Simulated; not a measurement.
Debugging an atomisation energy of GeH6SiTe, SMILES [SiH3][Te][GeH3] (the Python package of the program (0.2.0)).

Script `geh6site.py`:
```python
# -*- coding: utf-8 -*-
"""Energy to split GeH6SiTe into its atoms."""

from collections import Counter

import dft as az
from ase import Atoms


def energy(molecule, charge=0, unpaired=0):
    calc = molecule.calculation().basis("def2-SVP").functional("pbe")
    if charge:
        calc = calc.charge(charge)
    if unpaired:
        calc = calc.spin("collinear", total=unpaired)
    return calc.run(threads=1).report["free_energy_ev"]

atoms = Atoms(["Si", "Te", "Ge", "H", "H", "H", "H", "H", "H"], positions=[
    (-0.781, 1.1279, -1.0506),
    (1.4713, 0.2399, -1.043),
    (0.8436, -1.17, 0.994),
    (-1.721, 0.087, -1.2313),
    (-0.9646, 2.1168, -2.193),
    (-1.0872, 1.8777, 0.2096),
    (2.1347, -2.0056, 1.4435),
    (-0.2596, -2.1009, 0.6444),
    (0.4521, -0.2191, 2.2094),
])
molecule = az.Crystal.molecule_from_ase(atoms)

# Hund ground states
unpaired = {"Si": 2, "Te": 2, "Ge": 2, "H": 1}
counts = Counter(site.symbol for site in molecule.cartesian_sites)
atom_energy = {s: energy(az.Crystal.molecule().atom(s, (0, 0, 0)), 0, unpaired[s]) for s in counts}
whole = energy(molecule, 0, 0)
for s, e in atom_energy.items():
    print(f"{s:2s} x{counts[s]}  {e:14.5f} eV")
print(f"GeH6SiTe: {whole:.5f} eV")
split = sum(counts[s] * e for s, e in atom_energy.items()) - whole
print(f"atomisation energy (no zero-point term): {96.485332 * split:.1f} kJ/mol, {split / sum(counts.values()):.3f} eV an atom")
```

Running `python geh6site.py` prints:
```text
Traceback (most recent call last):
  File "geh6site.py", line 34, in <module>
    atom_energy = {s: energy(az.Crystal.molecule().atom(s, (0, 0, 0)), 0, unpaired[s]) for s in counts}
                      ~~~~~~^^^^^^^^^^^^^^^^^^^^^^^^^^^^^^^^^^^^^^^^^^^^^^^^^^^^^^^^^^
  File "geh6site.py", line 11, in energy
    calc = molecule.calculation().basis("def2-SVP").functional("pbe")
           ~~~~~~~~~~~~~~~~~~~~~~~~~~~~^^^^^^^^^^^^
  ...
dft.errors.InputError: .basis: cutoff (an energy: a number in eV, or e.g. 30 * az.Ry) is a number, got 'def2-SVP'
```
(Library frames cut from the traceback.)

What is wrong, and how is it mended?

The fault: the basis name must go under gaussian=. The change:

```diff
--- before
+++ after
@@ -10,3 +10,3 @@
 def energy(molecule, charge=0, unpaired=0):
-    calc = molecule.calculation().basis("def2-SVP").functional("pbe")
+    calc = molecule.calculation().basis(gaussian="def2-SVP").functional("pbe")
     if charge:
```

With that change:

```console
$ python geh6site.py
Si x1     -7867.46925 eV
Te x1     -7291.65647 eV
Ge x1    -56500.11843 eV
H  x6       -13.56840 eV
GeH6SiTe: -71764.32670 eV
atomisation energy (no zero-point term): 2284.0 kJ/mol, 2.630 eV an atom
```

What to keep in mind:
- Total energies depend on the basis set; only differences at equal settings carry meaning.
- The geometry is a force-field or estimated start, not a minimum of this method, and the basis set is short of its limit. All parts are taken at fixed geometry, without zero-point energy.
- def2 sets replace the cores of elements past krypton by effective core potentials.
- The spin-orbit lowering of heavy atoms is left out.
- Hardware and time: 5.4 s on 1 thread of Arm Neoverse V2, with other jobs on the host, peak memory 0.22 GiB.
